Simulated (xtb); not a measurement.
# doublet C5H8OS+ at 3 levels

Wanted: a comparison of 3 runs (GFN2-xTB, GFN0-xTB, GFN1-xTB) of doublet C5H8OS+. 

The calculation is run with xtb 6.7.1.

14 further runs of the same task are left out: 14 set aside as unsound or not needed.

### 1 Starting point

C5H8OS+: 15 atoms, total charge +1, spin state doublet. SMILES of the parent species: `O=C1CCSCC1`. The shape is that of a GFN2-xTB optimisation. This is one conformer, not always the lowest. That shape belongs to the parent species and isn't relaxed for this state.

Bond lengths: O1–C2 1.204 Å, C2–C3 1.513 Å, C3–C4 1.518 Å, C4–S5 1.829 Å, S5–C6 1.829 Å, C2–C7 1.513 Å, C6–C7 1.518 Å, C3–H8 1.093 Å, C3–H9 1.095 Å, C4–H10 1.089 Å, C4–H11 1.091 Å, C6–H12 1.091 Å, C6–H13 1.089 Å, C7–H14 1.093 Å, C7–H15 1.094 Å. Some angles: O1–C2–C3 122.6°, O1–C2–C7 122.6°, C3–C2–C7 114.8°, C2–C3–C4 112.7°, C3–C4–S5 112.0°, C4–S5–C6 99.3°, S5–C6–C7 112.2°, C2–C7–C6 112.8°, C2–C3–H8 108.7°, C2–C3–H9 107.7°.

### 2 Energy and forces at GFN2-xTB (run 1)

File input.xyz:

```xyz
15
start
O     -2.31677000    -0.26895000    -0.90408000
C     -1.20160000    -0.14043000    -0.46997000
C     -0.17397000    -1.24975000    -0.51990000
C      0.74652000    -1.24935000     0.68722000
S      1.84674000     0.21100000     0.70888000
C      0.74582000     1.42406000    -0.10465000
C     -0.72005000     1.14301000     0.17095000
H     -0.69431000    -2.20687000    -0.60233000
H      0.41435000    -1.11737000    -1.43344000
H      1.41062000    -2.11247000     0.67300000
H      0.17503000    -1.26127000     1.61654000
H      0.95285000     1.40770000    -1.17585000
H      1.03890000     2.39466000     0.29370000
H     -1.33901000     1.96809000    -0.18934000
H     -0.88512000     1.05794000     1.24927000
```

On the command line:

```
$ xtb input.xyz --json --chrg 1 -u 1 --grad --gfn 2 > input.out 2> xtb.err
```

Log:

```text
* xtb version 6.7.1
[...]
          :  # basis functions                  42          :
[...]
          :  # electrons                        39          :
[...]
          :  Hamiltonian                  GFN2-xTB          :
[...]
          :  net charge                          1          :
          :  unpaired electrons                  1          :
[...]
   *** convergence criteria satisfied after 15 iterations ***
[...]
         ::                     SUMMARY                     ::
         :::::::::::::::::::::::::::::::::::::::::::::::::::::
         :: total energy             -21.607090484143 Eh    ::
         :: gradient norm              0.041949616600 Eh/a0 ::
         :: HOMO-LUMO gap              3.730367104402 eV    ::
         ::.................................................::
         :: SCC energy               -21.850716881221 Eh    ::
         :: -> isotropic ES            0.111906814838 Eh    ::
         :: -> anisotropic ES         -0.008279610210 Eh    ::
         :: -> anisotropic XC          0.009846921217 Eh    ::
         :: -> dispersion             -0.010098510600 Eh    ::
         :: repulsion energy           0.243626397078 Eh    ::
         :: add. restraining           0.000000000000 Eh    ::
         :: total charge               1.000000000000 e     ::
         :::::::::::::::::::::::::::::::::::::::::::::::::::::
[...]
        20        1.0037           -0.5817643             -15.8306 (HOMO)
        21                         -0.4446759             -12.1002 (LUMO)
[...]
     #   Z          covCN         q      C6AA      α(0)
     1   8 O        0.857    -0.227    18.519     5.770
     2   6 C        2.813     0.252    22.772     7.818
     3   6 C        3.831    -0.092    22.225     6.708
     4   6 C        3.796    -0.064    21.737     6.639
     5  16 S        1.994     0.256   131.038    19.267
     6   6 C        3.795    -0.064    21.739     6.639
     7   6 C        3.830    -0.092    22.225     6.708
     8   1 H        0.924     0.133     1.510     1.921
     9   1 H        0.924     0.121     1.602     1.979
    10   1 H        0.925     0.134     1.502     1.917
    11   1 H        0.925     0.126     1.564     1.956
    12   1 H        0.924     0.126     1.562     1.955
    13   1 H        0.925     0.135     1.499     1.915
    14   1 H        0.924     0.133     1.511     1.923
[...]
molecular dipole:
                 x           y           z       tot (Debye)
 q only:        1.563       0.183       0.607
   full:        1.607       0.189       0.625       4.408
molecular quadrupole (traceless):
[...]
          | TOTAL ENERGY              -21.607090484143 Eh   |
          | GRADIENT NORM               0.041949616600 Eh/α |
          | HOMO-LUMO GAP               3.730367104402 eV   |
           -------------------------------------------------
[...]
```

Standard error:

```text
normal termination of xtb
```

Run time: 0.042 s. Hardware: 1 thread of Intel Xeon Platinum 8375C at 2.90GHz (Ice Lake), shared host.

### 3 Energy and gradient at GFN0-xTB (run 2)

File coord:

```
$coord angs
    -2.3167700    -0.2689500    -0.9040800  O
    -1.2016000    -0.1404300    -0.4699700  C
    -0.1739700    -1.2497500    -0.5199000  C
     0.7465200    -1.2493500     0.6872200  C
     1.8467400     0.2110000     0.7088800  S
     0.7458200     1.4240600    -0.1046500  C
    -0.7200500     1.1430100     0.1709500  C
    -0.6943100    -2.2068700    -0.6023300  H
     0.4143500    -1.1173700    -1.4334400  H
     1.4106200    -2.1124700     0.6730000  H
     0.1750300    -1.2612700     1.6165400  H
     0.9528500     1.4077000    -1.1758500  H
     1.0389000     2.3946600     0.2937000  H
    -1.3390100     1.9680900    -0.1893400  H
    -0.8851200     1.0579400     1.2492700  H
$end
```

On the command line:

```
$ xtb coord --gfn0 --grad --chrg 1 -u 1 -P 1 > xtb.out
```

Log, shortened:

```text
* xtb version 6.7.1
[...]
          :  # basis functions                  50          :
[...]
          :  # electrons                        39          :
[...]
 Zeroth order Hamiltonian       ...        0 min,  0.000 sec ( 11.337%)
[...]
         ::                     SUMMARY                     ::
         :::::::::::::::::::::::::::::::::::::::::::::::::::::
         :: total energy             -19.762832283934 Eh    ::
         :: gradient norm              0.034271207559 Eh/a0 ::
         :: HOMO-LUMO gap              3.361621979855 eV    ::
         ::.................................................::
         :: H0 energy                -21.322615727983 Eh    ::
         :: repulsion energy           0.251594519746 Eh    ::
         :: electrostat energy         1.325486324397 Eh    ::
         :: -> Gsolv                   0.000000000000 Eh    ::
         ::    -> Gsasa                0.000000000000 Eh    ::
         ::    -> Gshift               0.000000000000 Eh    ::
         :: dispersion energy         -0.004753741668 Eh    ::
         :: short-range corr.         -0.012543658427 Eh    ::
         :: add. restraining           0.000000000000 Eh    ::
         :: total charge               1.000000000000 e     ::
         :::::::::::::::::::::::::::::::::::::::::::::::::::::
[...]
        20        1.0107           -0.3931686             -10.6987 (HOMO)
        21                         -0.2696312              -7.3370 (LUMO)
[...]
          | TOTAL ENERGY              -19.762832283934 Eh   |
          | GRADIENT NORM               0.034271207559 Eh/α |
          | HOMO-LUMO GAP               3.361621979855 eV   |
           -------------------------------------------------
[...]
```

Standard error:

```text
normal termination of xtb
```

It took 0.039 s on 1 thread of Intel Xeon Platinum 8375C at 2.90GHz (Ice Lake), shared host.

### 4 Energy and gradient at GFN1-xTB (run 3)

File geom.xyz:

```xyz
15
C5H8OS
O     -2.31677    -0.26895    -0.90408
C     -1.20160    -0.14043    -0.46997
C     -0.17397    -1.24975    -0.51990
C      0.74652    -1.24935     0.68722
S      1.84674     0.21100     0.70888
C      0.74582     1.42406    -0.10465
C     -0.72005     1.14301     0.17095
H     -0.69431    -2.20687    -0.60233
H      0.41435    -1.11737    -1.43344
H      1.41062    -2.11247     0.67300
H      0.17503    -1.26127     1.61654
H      0.95285     1.40770    -1.17585
H      1.03890     2.39466     0.29370
H     -1.33901     1.96809    -0.18934
H     -0.88512     1.05794     1.24927
```

On the command line:

```
$ xtb geom.xyz --gfn 1 -c 1 --uhf 1 --grad > geom.out 2> xtb.err
```

Log:

```text
* xtb version 6.7.1
[...]
          :  # basis functions                  50          :
[...]
          :  # electrons                        39          :
[...]
          :  Hamiltonian                  GFN1-xTB          :
[...]
          :  net charge                          1          :
          :  unpaired electrons                  1          :
[...]
   *** convergence criteria satisfied after 17 iterations ***
[...]
         ::                     SUMMARY                     ::
         :::::::::::::::::::::::::::::::::::::::::::::::::::::
         :: total energy             -22.747530961679 Eh    ::
         :: gradient norm              0.061283786998 Eh/a0 ::
         :: HOMO-LUMO gap              4.104974067425 eV    ::
         ::.................................................::
         :: SCC energy               -22.980888154044 Eh    ::
         :: -> electrostatic           0.151464315244 Eh    ::
         :: repulsion energy           0.240250514703 Eh    ::
         :: dispersion energy         -0.006893322339 Eh    ::
         :: halogen bond corr.         0.000000000000 Eh    ::
         :: add. restraining           0.000000000000 Eh    ::
         :: total charge               1.000000000000 e     ::
         :::::::::::::::::::::::::::::::::::::::::::::::::::::
[...]
        20        1.0023           -0.6428196             -17.4920 (HOMO)
        21                         -0.4919645             -13.3870 (LUMO)
[...]
     #   Z sym  total        # sym  WBO       # sym  WBO       # sym  WBO
 ---------------------------------------------------------------------------
     1   8 O    2.210 --     2 C    1.867     5 S    0.124
     2   6 C    3.842 --     1 O    1.867     3 C    0.927     7 C    0.926
     3   6 C    3.978 --     4 C    1.026     8 H    0.939     9 H    0.933
                             2 C    0.927
     4   6 C    3.956 --     3 C    1.026     5 S    0.999    11 H    0.933
                            10 H    0.929
     5  16 S    2.454 --     6 C    0.999     4 C    0.999     1 O    0.124
     6   6 C    3.957 --     7 C    1.027     5 S    0.999    12 H    0.933
                            13 H    0.927
     7   6 C    3.978 --     6 C    1.027    14 H    0.940    15 H    0.932
                             2 C    0.926
     8   1 H    0.986 --     3 C    0.939
     9   1 H    0.990 --     3 C    0.933
[...]
          | TOTAL ENERGY              -22.747530961679 Eh   |
          | GRADIENT NORM               0.061283786998 Eh/α |
          | HOMO-LUMO GAP               4.104974067425 eV   |
           -------------------------------------------------
[...]
```

Standard error:

```text
normal termination of xtb
```

Wall time 0.046 s (1 thread of Intel Xeon Platinum 8375C at 2.90GHz (Ice Lake), shared host).

### 5 All runs side by side

```csv
run,level,energy (Eh),HOMO energy (eV),LUMO energy (eV),dispersion energy (kJ/mol),wall time
1,GFN2-xTB,-21.607090,-15.83,-12.10,-26.51,0.042 s
2,GFN0-xTB,-19.762832,-10.70,-7.34,-12.48,0.039 s
3,GFN1-xTB,-22.747531,-17.49,-13.39,-18.10,0.046 s
```

### 6 What came out

```
                          quantity          value
               run 3: total energy   -22.74753 Eh
run 3: HOMO energy (partly filled)      -17.49 eV
                run 3: LUMO energy      -13.39 eV
          run 3: dispersion energy  -18.10 kJ/mol
   run 3: largest force on an atom     2.084 eV/Å
```

Force-field and semi-empirical energies have zeros of their own, so their totals don't compare. All runs together took 0.13 s, the longest 0.046 s.
